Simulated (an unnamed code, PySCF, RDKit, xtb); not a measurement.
# C3HFSe: a search for the lowest isomer, part 2 of 2

Task: start from the formula C3HFSe, draw up candidate structures, narrow them down in stages, and characterise the one that lies lowest at 298.15 K.

xtb, the unnamed code and PySCF; isolated molecules.

## (11) c531a at CCSD(T)/def2-SVP

input.yaml

```yaml
crystal:
  periodic: [false, false, false]
  atoms:
    - {symbol: C, position_ang: [-3.023120, -0.305634, 1.230044]}
    - {symbol: C, position_ang: [-1.875762, -0.696072, 1.204687]}
    - {symbol: C, position_ang: [-0.541711, -1.153959, 1.174586]}
    - {symbol: F, position_ang: [-0.457816, -2.475325, 0.961151]}
    - {symbol: Se, position_ang: [0.905938, -0.156526, 1.386483]}
    - {symbol: H, position_ang: [-4.026476, 0.057409, 1.255728]}
basis:
  gaussian:
    orbitals: def2-SVP
correlation:
  method: ccsd_t
  frozen_orbitals: {F: 1, Se: 9, C: 1, H: 0}
```

Command:

```console
$ dft run input.yaml --threads 1 --pin off --max-ram 2610MiB --events-out events.jsonl --progress --plain --runs-dir runs
```

The program printed, shortened:

```text
Warning: RAYON_NUM_THREADS=1 ignored (pool sized by the plan → 1); use --threads N
Functional definition: HF
  name "HF"
[...]
926 factors; integrals over basis functions are off by at most 1.3e-3 eV
[...]
mean field -71100.25846505 eV, -2612.8863051043 hartree, gradient 1.7e-6 eV, S^2 0.000000; 1 other end points of the search recorded, 0 dependent functions left out; unrestricted orbitals would lower it
13 core orbitals not correlated: weight in the atoms' cores, before any rotation towards them, 1.000 or more for the frozen orbitals, at most 0.000 for the correlated occupied ones
reference -71100.25846505 eV, -2612.8863051043 hartree; 18, 18 occupied and 62, 62 virtual orbitals, 926 factors
second order -21.68171838 eV of doubles, -0.00000000 eV of singles
cycle   1  -21.12385323 eV  change    5.6e-1 eV  update   1.4e-1
[...]
cycle  10  -21.96146729 eV  change   -7.7e-6 eV  update   4.0e-5
perturbative correction -0.87495054 eV, -0.0321538395 hartree
Total energy: -71123.09488288 eV, -2613.7255279806 hartree
```

Wall time 15 s (1 thread of Arm Neoverse V1, shared host).

For c846a, c531a the log finds that unrestricted Hartree-Fock orbitals lie lower, a sign to watch the closed-shell reference there.

## (12) Putting it together

Energies in kcal/mol from c531a; G adds the thermal terms to the CCSD(T)/def2-SVP + MP2/def2-TZVPP - MP2/def2-SVP energy. The columns left of the relaxed level are at the tight-binding geometries.

```
label        SMILES     spin  GFN2-xTB  HF/STO-3G  r2SCAN-D4/def2-SVP  B3LYP/6-31G*  HF/def2-SVP  MP2/def2-SVP  CCSD(T)/def2-SVP + MP2/def2-TZVPP - MP2/def2-SVP     G  share at equilibrium     T1
c531a  C#CC(F)=[Se]  singlet       0.0        0.0                 0.0           0.0          0.0           0.0                                               0.0   0.0                67.4 %  0.016
c846a   FC=C=C=[Se]  singlet      -2.7        3.3                -7.1          -5.9          0.9           1.0                                              -0.2   0.4                32.6 %  0.018
c394a   Fc1cc1=[Se]  singlet      14.5        5.7                 6.4           7.5          4.5          13.0                                              14.1  15.0               < 0.1 %  0.018
```

Lowest found: c531a, `C#CC(F)=[Se]`, a singlet of point group Cs. Bond lengths: C1–C2 1.212 Å, C2–C3 1.411 Å, C3–F4 1.341 Å, C3–Se5 1.771 Å, C1–H6 1.067 Å. Angles: C1–C2–C3 179.8°, C2–C3–F4 112.5°, C2–C3–Se5 126.0°, F4–C3–Se5 121.5°, C2–C1–H6 178.9°.

```xyz
6

C    -3.0231   -0.3056    1.2300
C    -1.8758   -0.6961    1.2047
C    -0.5417   -1.1540    1.1746
F    -0.4578   -2.4753    0.9612
Se    0.9059   -0.1565    1.3865
H    -4.0265    0.0574    1.2557
```

## (13) Density, orbitals and dipole (PBE0/def2-TZVPD)

Edit input.yaml of step 11 so:

```diff
@@ -11,5 +11,6 @@
   gaussian:
-    orbitals: def2-SVP
-correlation:
-  method: ccsd_t
-  frozen_orbitals: {F: 1, Se: 9, C: 1, H: 0}
+    orbitals: def2-TZVPD
+total_charge: 0
+hamiltonian:
+  xc: {name: PBE0}
+output: {forces: true, orbitals: {seedname: orbitals}}
```

Command:

```console
$ dft run input.yaml --threads 1 --pin off --max-ram 2610MiB --events-out events.jsonl --progress --plain --runs-dir runs
```

The program printed, shortened:

```text
Warning: RAYON_NUM_THREADS=1 ignored (pool sized by the plan → 1); use --threads N
Functional definition: PBE0
  name "PBE0"
[...]
1223 factors; their error is unknown
[...]
mean field -71178.95856407 eV, -2615.7784803985 hartree, gradient 2.6e-5 eV, S^2 0.000000; 0 other end points of the search recorded, 0 dependent functions left out
[...]
reference -71178.95860467 eV, -2615.7784818906 hartree; 31, 31 occupied and 186, 186 virtual orbitals, 1223 factors
Total energy: -71178.95860467 eV, -2615.7784818906 hartree
Atom 0 at    -3.023120    -0.305634     1.230044 Å, force     0.751132    -0.222215    -0.011214 eV/Å
Atom 1 at    -1.875762    -0.696072     1.204687 Å, force    -0.541093     0.181189     0.011536 eV/Å
Atom 2 at    -0.541711    -1.153959     1.174586 Å, force     0.313749    -0.023092     0.006764 eV/Å
Atom 3 at    -0.457816    -2.475325     0.961151 Å, force    -0.020200     0.456331     0.074000 eV/Å
Atom 4 at     0.905938    -0.156526     1.386483 Å, force    -0.562768    -0.362549    -0.078253 eV/Å
Atom 5 at    -4.026476     0.057409     1.255728 Å, force     0.059180    -0.029664    -0.002833 eV/Å
Dipole moment:    -0.466510     0.162127     0.010855 e Å
```

Run time: 16 s. Hardware: 1 thread of Arm Neoverse V1, shared host.

## (14) Frequencies after a tight-binding relaxation (GFN2-xTB)

start.xyz

```xyz
6
c531a
C     -3.023120    -0.305634     1.230044
C     -1.875762    -0.696072     1.204687
C     -0.541711    -1.153959     1.174586
F     -0.457816    -2.475325     0.961151
Se     0.905938    -0.156526     1.386483
H     -4.026476     0.057409     1.255728
```

Command:

```console
$ xtb start.xyz --gfn 2 --ohess tight
```

The program printed, shortened:

```text
* xtb version 6.7.1
[...]
          :  # basis functions                  27          :
[...]
          :  # electrons                        26          :
[...]
          :  Hamiltonian                  GFN2-xTB          :
[...]
          :  net charge                          0          :
          :  unpaired electrons                  0          :
[...]
   *** convergence criteria satisfied after 12 iterations ***
[...]
   *** GEOMETRY OPTIMIZATION CONVERGED AFTER 11 ITERATIONS ***
[...]
   *** convergence criteria satisfied after 3 iterations ***
[...]
         ::                     SUMMARY                     ::
         :::::::::::::::::::::::::::::::::::::::::::::::::::::
         :: total energy             -14.735363583910 Eh    ::
         :: gradient norm              0.000362898732 Eh/a0 ::
         :: HOMO-LUMO gap              1.277043759965 eV    ::
         ::.................................................::
         :: SCC energy               -14.927951415333 Eh    ::
         :: -> isotropic ES            0.012100313673 Eh    ::
         :: -> anisotropic ES         -0.001124025996 Eh    ::
         :: -> anisotropic XC          0.008133651639 Eh    ::
         :: -> dispersion             -0.003683333070 Eh    ::
         :: repulsion energy           0.192587831423 Eh    ::
         :: add. restraining           0.000000000000 Eh    ::
         :: total charge              -0.000000000000 e     ::
         :::::::::::::::::::::::::::::::::::::::::::::::::::::
[...]
        13        2.0000           -0.3855570             -10.4915 (HOMO)
        14                         -0.3386267              -9.2145 (LUMO)
[...]
     #   Z          covCN         q      C6AA      α(0)
     1   6          1.909    -0.049    32.427     9.196
     2   6          2.035    -0.007    31.184     9.019
     3   6          2.745     0.221    23.349     7.912
     4   9          0.823    -0.166    10.890     3.898
     5  34          1.086    -0.115   230.747    26.617
     6   1          0.928     0.117     1.640     2.002
[...]
          | TOTAL ENERGY              -14.735363583910 Eh   |
          | TOTAL ENTHALPY            -14.703160134840 Eh   |
          | TOTAL FREE ENERGY         -14.739708241467 Eh   |
          | GRADIENT NORM               0.000362844347 Eh/α |
[...]
```

## (15) Electronic excitations (TD-B3LYP/def2-SVPD)

An in-house driver calls PySCF's response routines at TD-B3LYP/def2-SVPD; it has no typed input.

The program printed:

```text
coarse grid: 30648 points
cycle   1  E = -2615.7348172071  dE = -1.759e-01  |g| = 5.601e-01  |ddm| = 8.937e+00
cycle   2  E = -2615.5293669188  dE =  2.055e-01  |g| = 1.074e+00  |ddm| = 2.388e+00
cycle   3  E = -2615.7899572371  dE = -2.606e-01  |g| = 2.454e-01  |ddm| = 1.404e+00
cycle   4  E = -2615.8038768013  dE = -1.392e-02  |g| = 8.874e-02  |ddm| = 3.565e-01
cycle   5  E = -2615.8058655040  dE = -1.989e-03  |g| = 2.264e-02  |ddm| = 1.193e-01
cycle   6  E = -2615.8059502658  dE = -8.476e-05  |g| = 8.532e-03  |ddm| = 3.554e-02
cycle   7  E = -2615.8059729514  dE = -2.269e-05  |g| = 4.287e-03  |ddm| = 2.504e-02
cycle   8  E = -2615.8059775996  dE = -4.648e-06  |g| = 6.692e-04  |ddm| = 4.690e-03
final grid: 63680 points
cycle   9  E = -2615.8059505098  dE =  5.506e-07  |g| = 1.484e-03  |ddm| = 4.768e-03
cycle  10  E = -2615.8059464723  dE =  4.037e-06  |g| = 3.921e-03  |ddm| = 7.201e-03
cycle  11  E = -2615.8059512004  dE = -4.728e-06  |g| = 2.569e-04  |ddm| = 4.775e-03
cycle  12  E = -2615.8059512183  dE = -1.784e-08  |g| = 6.377e-05  |ddm| = 6.979e-04
cycle  13  E = -2615.8059512192  dE = -9.277e-10  |g| = 2.083e-05  |ddm| = 8.876e-05
converged SCF energy = -2615.8059512192

Static polarisability (au): isotropic 70.046, principal 42.495 57.041 110.602

Singlet excitations
state   eV       nm        f      main configurations
  1   2.0361    608.9   0.00001   H->L 1.00
  2   4.0917    303.0   0.15062   H-1->L 0.81, H->L+1 0.16
  3   4.2517    291.6   0.00039   H-2->L 0.99
  4   5.5802    222.2   0.28072   H->L+1 0.77, H-1->L 0.10
  5   5.7198    216.8   0.01770   H-3->L 0.83
  6   5.7892    214.2   0.00011   H-1->L+1 0.95
  7   5.9448    208.6   0.00445   H-4->L 0.96
  8   6.2039    199.8   0.05958   H->L+2 0.73, H->L+3 0.23

Triplet excitations (Tamm-Dancoff, eV): 1.6486 2.1636 3.9978
```

The roots found:

```
excited state  energy (eV)  strength
            1        2.036    0.0000
            2        4.092    0.1506
            3        4.252    0.0004
            4        5.580    0.2807
            5        5.720    0.0177
            6        5.789    0.0001
            7        5.945    0.0044
            8        6.204    0.0596
```

## (16) NMR shieldings (GIAO PBE0/pcSseg-1)

An in-house driver calls PySCF's response routines at GIAO PBE0/pcSseg-1; it has no typed input.

The program printed:

```text
coarse grid: 30648 points
cycle   1  E = -2615.3357110462  dE = -2.489e-01  |g| = 8.362e-01  |ddm| = 2.908e+00
cycle   2  E = -2615.1856559593  dE =  1.501e-01  |g| = 1.036e+00  |ddm| = 1.343e+00
cycle   3  E = -2615.3721532558  dE = -1.865e-01  |g| = 4.115e-01  |ddm| = 1.100e+00
cycle   4  E = -2615.4096151048  dE = -3.746e-02  |g| = 1.484e-01  |ddm| = 4.666e-01
cycle   5  E = -2615.4144261813  dE = -4.811e-03  |g| = 4.207e-02  |ddm| = 1.485e-01
cycle   6  E = -2615.4147097342  dE = -2.836e-04  |g| = 1.127e-02  |ddm| = 3.888e-02
cycle   7  E = -2615.4147378758  dE = -2.814e-05  |g| = 5.919e-03  |ddm| = 1.712e-02
cycle   8  E = -2615.4147477090  dE = -9.833e-06  |g| = 1.126e-03  |ddm| = 5.649e-03
final grid: 63680 points
cycle   9  E = -2615.4147334357  dE =  5.578e-07  |g| = 1.787e-03  |ddm| = 3.585e-03
cycle  10  E = -2615.4147306254  dE =  2.810e-06  |g| = 3.581e-03  |ddm| = 5.966e-03
cycle  11  E = -2615.4147343049  dE = -3.679e-06  |g| = 6.106e-04  |ddm| = 4.105e-03
cycle  12  E = -2615.4147343941  dE = -8.920e-08  |g| = 9.123e-05  |ddm| = 5.875e-04
cycle  13  E = -2615.4147343958  dE = -1.741e-09  |g| = 2.530e-05  |ddm| = 7.076e-05
cycle  14  E = -2615.4147343960  dE = -1.996e-10  |g| = 6.822e-06  |ddm| = 2.849e-05
converged SCF energy = -2615.4147343960

GIAO shielding tensors (ppm)
atom      isotropic    diamagn.    paramagn.     s11        s22        s33       span
  0 C       91.448     256.729    -165.281     19.586     49.685    205.072    185.486
  1 C      100.389     256.745    -156.356      2.921      4.414    293.833    290.911
  2 C      -34.052     245.591    -279.643   -255.773     55.329     98.289    354.062
  3 F       37.948     473.088    -435.140   -289.722    113.324    290.243    579.965
  4 Se     -48.478    2999.333   -3047.812  -1939.367    128.249   1665.682   3605.049
  5 H       27.625      31.778      -4.153     22.788     24.188     35.901     13.113
```

Isotropic shieldings, averaged over atoms that the bond graph makes equivalent (absolute, not shifts; non-relativistic, which misses 10 ppm and more beside bromine and heavier atoms):

```
atoms  shielding (ppm)
   C1             91.4
   C2            100.4
   C3            -34.1
   F4             37.9
  Se5            -48.5
   H6            27.63
```

## (17) The cation at the same geometry (PBE0/def2-TZVPD)

Edit input.yaml of step 13 so:

```diff
@@ -1 +1,4 @@
+basis:
+  gaussian:
+    orbitals: def2-TZVPD
 crystal:
@@ -9,8 +12,7 @@
     - {symbol: H, position_ang: [-4.026476, 0.057409, 1.255728]}
-basis:
-  gaussian:
-    orbitals: def2-TZVPD
-total_charge: 0
+total_charge: 1
+magnetization:
+  spin_polarized: true
+  initial_magnetization: 1
 hamiltonian:
   xc: {name: PBE0}
-output: {forces: true, orbitals: {seedname: orbitals}}
```

Command:

```console
$ dft run input.yaml --threads 1 --pin off --max-ram 2610MiB --events-out events.jsonl --progress --plain --runs-dir runs
```

The program printed:

```text
Warning: RAYON_NUM_THREADS=1 ignored (pool sized by the plan → 1); use --threads N
Functional definition: PBE0
  name "PBE0"
  parameter a = 0.25
  parameter kappa = 0.804
  parameter beta = 0.06672455060314922
  exchange = (1 - a)*pbe_x(kappa = kappa, mu = beta*pi^2/3) + a*exact_x
  correlation = pbe_c(beta = beta)
1223 factors; their error is unknown
mean field evaluation 1: about -71145.5251 eV, gradient 6.7e1 eV
mean field evaluation 2: about -70933.1267 eV, gradient 1.9e2 eV
mean field evaluation 4: about -71163.6571 eV, gradient 3.4e1 eV
mean field evaluation 8: about -71169.6009 eV, gradient 2.6e-1 eV
mean field evaluation 16: about -71169.8991 eV, gradient 6.5e-3 eV
mean field evaluation 32: about -71169.3066 eV, gradient 4.9e0 eV
mean field -71169.89908415 eV, -2615.4455506523 hartree, gradient 1.7e-5 eV, S^2 0.763609; 4 other end points of the search recorded, 0 dependent functions left out
reference -71169.89911548 eV, -2615.4455518036 hartree; 31, 30 occupied and 186, 187 virtual orbitals, 1223 factors
Total energy: -71169.89911548 eV, -2615.4455518036 hartree
```

It took 63 s on 1 thread of Arm Neoverse V1, shared host; peak memory 0.98 GiB.

Difference from the parent: 9.06 eV.

## (18) The anion at the same geometry (PBE0/def2-TZVPD)

Edit input.yaml of step 17 so:

```diff
@@ -1,4 +1 @@
-basis:
-  gaussian:
-    orbitals: def2-TZVPD
 crystal:
@@ -12,7 +9,7 @@
     - {symbol: H, position_ang: [-4.026476, 0.057409, 1.255728]}
-total_charge: 1
-magnetization:
-  spin_polarized: true
-  initial_magnetization: 1
-hamiltonian:
-  xc: {name: PBE0}
+basis:
+  gaussian: {orbitals: def2-TZVPD}
+total_charge: -1
+magnetization: {spin_polarized: true, initial_magnetization: 1}
+hamiltonian: {xc: {name: PBE0}}
+scf: {lower_state_search: off}
```

Command:

```console
$ dft run input.yaml --threads 1 --pin off --max-ram 2610MiB --events-out events.jsonl --progress --plain --runs-dir runs
```

The program printed, shortened:

```text
Warning: RAYON_NUM_THREADS=1 ignored (pool sized by the plan → 1); use --threads N
Functional definition: PBE0
  name "PBE0"
[...]
1223 factors; their error is unknown
[...]
mean field -71180.41665579 eV, -2615.8320642810 hartree, gradient 5.1e-6 eV, S^2 0.761754; 0 other end points of the search recorded, 0 dependent functions left out
reference -71180.41669764 eV, -2615.8320658190 hartree; 32, 31 occupied and 185, 186 virtual orbitals, 1223 factors
Total energy: -71180.41669764 eV, -2615.8320658190 hartree
Checks for a lower state left out: stability, starts, cluster_reference, orbital_swaps, neighbouring_geometries, increment
```

Wall time 15 s (1 thread of Arm Neoverse V1, shared host).

Parent less the species with the added electron: 1.46 eV.

## (19) The triplet at the same geometry (PBE0/def2-TZVPD)

Edit input.yaml of step 18 so:

```diff
@@ -11,5 +11,3 @@
   gaussian: {orbitals: def2-TZVPD}
-total_charge: -1
-magnetization: {spin_polarized: true, initial_magnetization: 1}
-hamiltonian: {xc: {name: PBE0}}
-scf: {lower_state_search: off}
+magnetization: {spin_polarized: true, initial_magnetization: 2}
+hamiltonian: {xc: pbe0}
```

Command:

```console
$ dft run input.yaml --threads 1 --pin off --max-ram 2610MiB --events-out events.jsonl --progress --plain --runs-dir runs
```

The program printed:

```text
Warning: RAYON_NUM_THREADS=1 ignored (pool sized by the plan → 1); use --threads N
Functional definition: PBE0
  name "PBE0"
  parameter a = 0.25
  parameter kappa = 0.804
  parameter beta = 0.06672455060314922
  exchange = (1 - a)*pbe_x(kappa = kappa, mu = beta*pi^2/3) + a*exact_x
  correlation = pbe_c(beta = beta)
1223 factors; their error is unknown
mean field evaluation 1: about -71167.3947 eV, gradient 4.2e1 eV
mean field evaluation 2: about -71110.0194 eV, gradient 8.9e1 eV
mean field evaluation 4: about -71175.7446 eV, gradient 1.6e1 eV
mean field evaluation 8: about -71176.9793 eV, gradient 4.7e-1 eV
mean field evaluation 16: about -71177.2812 eV, gradient 6.2e-3 eV
mean field evaluation 32: about -71177.2630 eV, gradient 1.4e0 eV
mean field -71177.28122570 eV, -2615.7168393506 hartree, gradient 2.3e-5 eV, S^2 2.023293; 2 other end points of the search recorded, 0 dependent functions left out
reference -71177.28126795 eV, -2615.7168409030 hartree; 32, 30 occupied and 185, 187 virtual orbitals, 1223 factors
Total energy: -71177.28126795 eV, -2615.7168409030 hartree
```

Run time: 56 s. Hardware: 1 thread of Arm Neoverse V1, shared host; peak memory 0.98 GiB.

It lies 1.68 eV above the singlet.

## (20) Outcome

What follows sums up all 2 parts.

| quantity | value |
| --- | --- |
| lowest structure found | C#CC(F)=[Se], singlet, Cs |
| next finalist | FC=C=C=[Se], singlet, 0.4 kcal/mol higher in G |
| share at equilibrium, among the finalists | 67.4 % |
| funnel | 49 starts, 36 minima at GFN2-xTB, 8 screening runs, 3 relaxed, 3 ranked |
| harmonic wavenumbers, lowest and highest (B3LYP/6-31G*) | 159 and 3489 cm⁻¹ |
| rotational constants, same geometry | 0.2126, 0.06699, 0.05094 cm⁻¹ |
| dipole moment (PBE0/def2-TZVPD) | 2.37 D |
| HOMO energy (PBE0/def2-TZVPD) | -7.00 eV |
| LUMO energy (PBE0/def2-TZVPD) | -3.31 eV |
| HOMO–LUMO gap (PBE0/def2-TZVPD) | 3.69 eV |
| lowest excitation (TD-B3LYP/def2-SVPD) | 2.04 eV (f = 0.000) |
| strongest of the states computed, same level | 5.58 eV (f = 0.281) |
| lowest triplet excitation, same level, Tamm-Dancoff | 1.65 eV |
| vertical ionisation energy | 9.06 eV |
| vertical electron affinity | 1.46 eV |
| vertical triplet less singlet | +1.68 eV |

The search ends on `C#CC(F)=[Se]`. Its margin of 0.4 kcal/mol is inside the likely error of CCSD(T)/def2-SVP + MP2/def2-TZVPP - MP2/def2-SVP with harmonic terms (about 1.5 kcal/mol), so the order of the first two is not settled. The thermal terms turn the order: in electronic energy alone `FC=C=C=[Se]` is lowest. HF/STO-3G, HF/def2-SVP and MP2/def2-SVP already put its bonding pattern lowest among the structures in one piece; GFN2-xTB, r2SCAN-D4/def2-SVP and B3LYP/6-31G* favour the singlet FC=C=C=[Se]. Lowest found is not proven lowest: the search is finite, and each finalist counts with one conformer. Patterns outside the rules of the enumeration were met only by chance. The lowest isomer need not be the one that is made and kept in a bottle, which depends on barriers.
